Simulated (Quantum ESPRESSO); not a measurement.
Crystal: Mo.

```xyz
1
Lattice="-1.4400 1.4400 1.4400 1.4400 -1.4400 1.4400 1.4400 1.4400 -1.4400" Properties=species:S:1:pos:R:3 pbc="T T T"
Mo    0.0000    0.0000    0.0000
```

The cell was built by a generator and needn't be a form met in nature.

Base run:

| Item | Value |
| --- | --- |
| Program | Quantum ESPRESSO 7.5 |
| Functional | PBE |
| Potentials or basis | GBRV 1.5 PBE |
| Cutoff | 612 eV |
| Density cutoff | 4898 eV |
| k mesh | 18 × 18 × 18 |
| Occupations | methfessel-paxton, width 0.1 eV |
| Spin | no spin polarisation |

Its results: band gap on the k mesh none (metal or under the smearing width); pressure 125.8 GPa.

The run is repeated on the same cell with these changes: functional from PBE to LDA; potentials or basis from GBRV 1.5 PBE to GBRV 1.5 LDA. What comes out?

Band gap on the k mesh none (metal or under the smearing width); pressure 107.0 GPa.

Caveats: the pressure on the cell as given is tens of GPa.

Wall-clock times: PBE single point, 11 s; LDA single point, 12 s. They ran on one thread of Intel Xeon 6975P-C (Granite Rapids). Launch command: `OMP_NUM_THREADS=1 pw.x -in pw.in > pw.out`. This isn't a like-for-like benchmark. The hosts were shared with other jobs, which can slow a run.
